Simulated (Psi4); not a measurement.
**SiF3 (SMILES F[Si](F)F) at UTPSS/aug-cc-pVDZ**

Aim: the energy change on altering one bond length of SiF3 at UTPSS/aug-cc-pVDZ, from 2 runs. 

Program for the calculation: Psi4 1.11.

## Step 1: The structure to begin with

SiF3 has 4 atoms, charge 0, and is taken as a doublet. As SMILES, `F[Si](F)F`. Geometry: relaxed at PBE0-D4/def2-TZVP.

Bond lengths: F1–Si2 1.581 Å, Si2–F3 1.581 Å, Si2–F4 1.581 Å. Angles: F1–Si2–F3 107.9°, F1–Si2–F4 107.9°, F3–Si2–F4 107.9°.

## Step 2: Energy and forces at UTPSS/aug-cc-pVDZ

The input, input.json:

```json
{
 "schema_name": "qcschema_input",
 "schema_version": 1,
 "molecule": {
  "schema_name": "qcschema_molecule",
  "schema_version": 2,
  "symbols": ["F", "Si", "F", "F"],
  "geometry": [1.48315155, -0.95816673, 2.17639758, -0.53432006, 0.40262505, 0.44272504, -1.8788791, -1.68610813, -1.21762613, 0.93004761, 2.24164982, -1.40149648],
  "molecular_charge": 0,
  "molecular_multiplicity": 2,
  "fix_symmetry": "c1",
  "fix_com": true,
  "fix_orientation": true
 },
 "driver": "gradient",
 "model": {
  "method": "tpss",
  "basis": "aug-cc-pVDZ"
 },
 "keywords": {
  "reference": "uks",
  "puream": true,
  "e_convergence": 1e-09,
  "d_convergence": 1e-08,
  "scf_type": "pk",
  "dft_radial_points": 99,
  "dft_spherical_points": 590,
  "maxiter": 100,
  "scf_properties": ["LOWDIN_CHARGES", "MULLIKEN_CHARGES", "MAYER_INDICES"]
 }
}
```

Started as:

```bash
psi4 --qcschema input.json -n 1 --memory 1600MB
```

stdout (excerpt; [...] marks lines left out):

```text
[...]
  Running in c1 symmetry.
[...]
  Nuclear repulsion =  176.798451345898798
[...]
  Multiplicity = 2
[...]
  Nalpha       = 21
  Nbeta        = 20
[...]
    Number of basis functions: 96
[...]
   @UKS iter   1:  -589.06003619816352   -2.30481e-01   7.17404e-03 ADIIS/DIIS
[...]
   @UKS iter  10:  -589.21418110144191   -2.48974e-11   8.21913e-09 DIIS
[...]
   @S^2 Observed:                7.511880537E-01
[...]
    Orbital Energies [Eh]
    ---------------------
    Alpha Occupied:
       1A    -65.838566     2A    -24.469201     3A    -24.469189
       4A    -24.469179     5A     -5.248438     6A     -3.624677
       7A     -3.624677     8A     -3.624038     9A     -1.177584
      10A     -1.151167    11A     -1.151145    12A     -0.554478
      13A     -0.482844    14A     -0.482829    15A     -0.453060
      16A     -0.425197    17A     -0.425192    18A     -0.402466
      19A     -0.402448    20A     -0.386176    21A     -0.247869
    Alpha Virtual:
      22A     -0.011039    23A     -0.011014    24A     -0.001169
      25A      0.013544    26A      0.057179    27A      0.057201
[...]
  @UKS Final Energy:  -589.21418110144191
   => Energetics <=
    Nuclear Repulsion Energy =            176.7984513458987976
    One-Electron Energy =               -1170.3627377382949817
    Two-Electron Energy =                 456.8003140877016790
    DFT Exchange-Correlation Energy =     -52.4502087967473400
    Empirical Dispersion Energy =           0.0000000000000000
    VV10 Nonlocal Energy =                  0.0000000000000000
    Total Energy =                       -589.2141811014419090
[...]
 Multipole Moments:
 ------------------------------------------------------------------------------------
     Multipole            Electronic (a.u.)      Nuclear  (a.u.)        Total (a.u.)
 ------------------------------------------------------------------------------------
 L = 1.  Multiply by 2.5417464519 to convert [e a0] to [Debye]
 Dipole X            :          2.3947537           -2.6716003           -0.2768466
 Dipole Y            :         -1.8047040            2.0131253            0.2084213
 Dipole Z            :         -1.9843680            2.2136253            0.2292573
 Magnitude           :                                                    0.4155026
[...]
  Mulliken Charges: (a.u.)
   Center  Symbol    Alpha    Beta     Spin     Total
       1     F     4.74621  4.75729 -0.01109 -0.50350
       2    SI     6.76140  5.72813  1.03328  1.51047
       3     F     4.74618  4.75728 -0.01111 -0.50346
       4     F     4.74621  4.75730 -0.01108 -0.50351
   Total alpha = 21.00000, Total beta = 20.00000, Total charge = -0.00000
  Lowdin Charges: (a.u.)
   Center  Symbol    Alpha    Beta     Spin     Total
       1     F     4.68829  4.58661  0.10168 -0.27490
       2    SI     6.93513  6.24018  0.69496  0.82469
[...]
  -Total Gradient:
     Atom            X                  Y                   Z
    ------   -----------------  -----------------  -----------------
       1       -0.028966846160     0.019552423293    -0.024406370837
       2        0.031312579063    -0.023627101448    -0.025970678782
       3        0.018869211382     0.030011941699     0.023918689512
       4       -0.021136186647    -0.025985784312     0.026543316277
[...]
```

The result, in JSON:

```text
{
 "driver": "gradient",
 "model": {
  "method": "tpss",
  "basis": "aug-cc-pVDZ"
 },
 "success": true,
 "return_result": [-0.02896684616015084, 0.019552423293094562, -0.02440637083748244, 0.0313125790631507, -0.02362710144801375, -0.02597067878229406, 0.01886921138191648, 0.030011941698593544, 0.023918689511896962, -0.021136186646779492, -0.025985784312458973, 0.026543316277443593],
 "properties": {
  "calcinfo_nbasis": 96,
  "calcinfo_nmo": 96,
  "calcinfo_nalpha": 21,
  "calcinfo_nbeta": 20,
  "calcinfo_natom": 4,
  "nuclear_repulsion_energy": 176.7984513458988,
  "return_energy": -589.2141811014419,
  "return_gradient": [-0.02896684616015084, 0.019552423293094562, -0.02440637083748244, 0.0313125790631507, -0.02362710144801375, -0.02597067878229406, 0.01886921138191648, 0.030011941698593544, 0.023918689511896962, -0.021136186646779492, -0.025985784312458973, 0.026543316277443593],
  "scf_one_electron_energy": -1170.362737738295,
  "scf_two_electron_energy": 456.8003140877017,
  "scf_xc_energy": -52.45020879674734,
  "scf_dipole_moment": [-0.27684657513418554, 0.20842133353861736, 0.22925730164887814],
  "scf_total_energy": -589.2141811014419,
  "scf_total_gradient": [-0.02896684616015084, 0.019552423293094562, -0.02440637083748244, 0.0313125790631507, -0.02362710144801375, -0.02597067878229406, 0.01886921138191648, 0.030011941698593544, 0.023918689511896962, -0.021136186646779492, -0.025985784312458973, 0.026543316277443593],
  "scf_iterations": 10
 }
}
```

Wall time 79 s (1 thread of Intel Xeon Platinum 8259CL at 2.50GHz (Skylake/Cascade Lake), shared host); peak memory 0.93 GiB.

## Step 3: The distorted shape at the same level

The input, f3si.xyz:

```xyz
4
F3Si
F      0.944990    -0.615055     1.289313
Si    -0.282750     0.213060     0.234280
F     -0.994260    -0.892250    -0.644340
F      0.492160     1.186230    -0.741640
```

The input, job.py:

```python
import psi4

psi4.set_memory('1600 MB')
psi4.set_num_threads(1)
psi4.set_output_file('run.log', False)

with open('f3si.xyz') as f:
    atoms = ''.join(f.readlines()[2:])
mol = psi4.geometry('0 2\n' + atoms + 'symmetry c1\nno_reorient\nno_com')

options = {'basis': 'aug-cc-pVDZ', 'reference': 'uks', 'puream': True, 'e_convergence': 1e-09, 'd_convergence': 1e-08, 'scf_type': 'pk', 'dft_radial_points': 99, 'dft_spherical_points': 590, 'maxiter': 100}
psi4.set_options(options)

e_tot, wfn = psi4.gradient("TPSS", return_wfn=True)
psi4.oeprop(wfn, "WIBERG_LOWDIN_INDICES", "MULLIKEN_CHARGES", "LOWDIN_CHARGES", title="TPSS")
print('gradient / Eh bohr^-1')
print(e_tot.np.round(6))
print(f'energy = {wfn.energy():.10f} Eh')
```

Started as:

```bash
python job.py
```

run.log (excerpt; [...] marks lines left out):

```text
[...]
  Running in c1 symmetry.
[...]
  Nuclear repulsion =  168.918896705818327
[...]
  Multiplicity = 2
[...]
  Nalpha       = 21
  Nbeta        = 20
[...]
    Number of basis functions: 96
[...]
   @UKS iter   1:  -589.04779650994055   -3.66682e-01   7.14193e-03 ADIIS/DIIS
[...]
   @UKS iter  12:  -589.20512940023787   -7.16227e-12   5.17457e-09 DIIS
[...]
   @S^2 Observed:                7.515402947E-01
[...]
  @UKS Final Energy:  -589.20512940023787
   => Energetics <=
    Nuclear Repulsion Energy =            168.9188967058183266
    One-Electron Energy =               -1154.7003054830975088
    Two-Electron Energy =                 448.9382405024907712
    DFT Exchange-Correlation Energy =     -52.3619611254493904
    Empirical Dispersion Energy =           0.0000000000000000
    VV10 Nonlocal Energy =                  0.0000000000000000
    Total Energy =                       -589.2051294002378654
[...]
 Multipole Moments:
 ------------------------------------------------------------------------------------
     Multipole            Electronic (a.u.)      Nuclear  (a.u.)        Total (a.u.)
 ------------------------------------------------------------------------------------
 L = 1.  Multiply by 2.5417464519 to convert [e a0] to [Debye]
 Dipole X            :         -0.6228807            0.0519864           -0.5708943
 Dipole Y            :          0.2300718            0.1760563            0.4061281
 Dipole Z            :         -4.5919024            4.5540831           -0.0378193
 Magnitude           :                                                    0.7016343
[...]
  -Total Gradient:
     Atom            X                  Y                   Z
    ------   -----------------  -----------------  -----------------
       1        0.040245130057    -0.027073775604     0.035831337557
       2       -0.037079118280     0.022678930344    -0.081107562830
       3        0.016919950324     0.028160907972     0.021411606206
       4       -0.020160431655    -0.023710692976     0.023840708383
[...]
```

The script printed:

```text
gradient / Eh bohr^-1
[[ 0.040245 -0.027074  0.035831]
 [-0.037079  0.022679 -0.081108]
 [ 0.01692   0.028161  0.021412]
 [-0.02016  -0.023711  0.023841]]
energy = -589.2051294002 Eh
```

It took 1.8 min on 1 thread of Intel Xeon Platinum 8259CL at 2.50GHz (Skylake/Cascade Lake), shared host; peak memory 0.92 GiB.

## Step 4: Results

At UTPSS/aug-cc-pVDZ:

```
                                                          quantity          value
                                         first shape: total energy  -589.21418 Eh
                                        first shape: dipole moment         1.06 D
                   first shape: HOMO energy (highest over α and β)       -6.74 eV
                    first shape: LUMO energy (lowest over α and β)       -4.61 eV
                                                 first shape: ⟨S²⟩          0.751
                             first shape: largest force on an atom     2.419 eV/Å
                                     distorted shape: total energy  -589.20513 Eh
                                    distorted shape: dipole moment         1.78 D
               distorted shape: HOMO energy (highest over α and β)       -7.23 eV
                distorted shape: LUMO energy (lowest over α and β)       -5.13 eV
                                             distorted shape: ⟨S²⟩          0.752
                         distorted shape: largest force on an atom     4.732 eV/Å
energy change with the F1–Si2 bond stretched from 1.581 to 1.818 Å       0.246 eV
```

What this shows: With the F1–Si2 bond stretched from 1.581 to 1.818 Å the energy rises by 0.25 eV (5.7 kcal/mol). The first shape isn't relaxed at this level, so the change isn't measured from a minimum. The largest force (first shape) is 2.42 eV/Å: the shape isn't a stationary point for this species at this level. Mulliken charges (first shape) run from -0.50 on F4 to +1.51 on Si2; in a basis this large or diffuse they mean little.
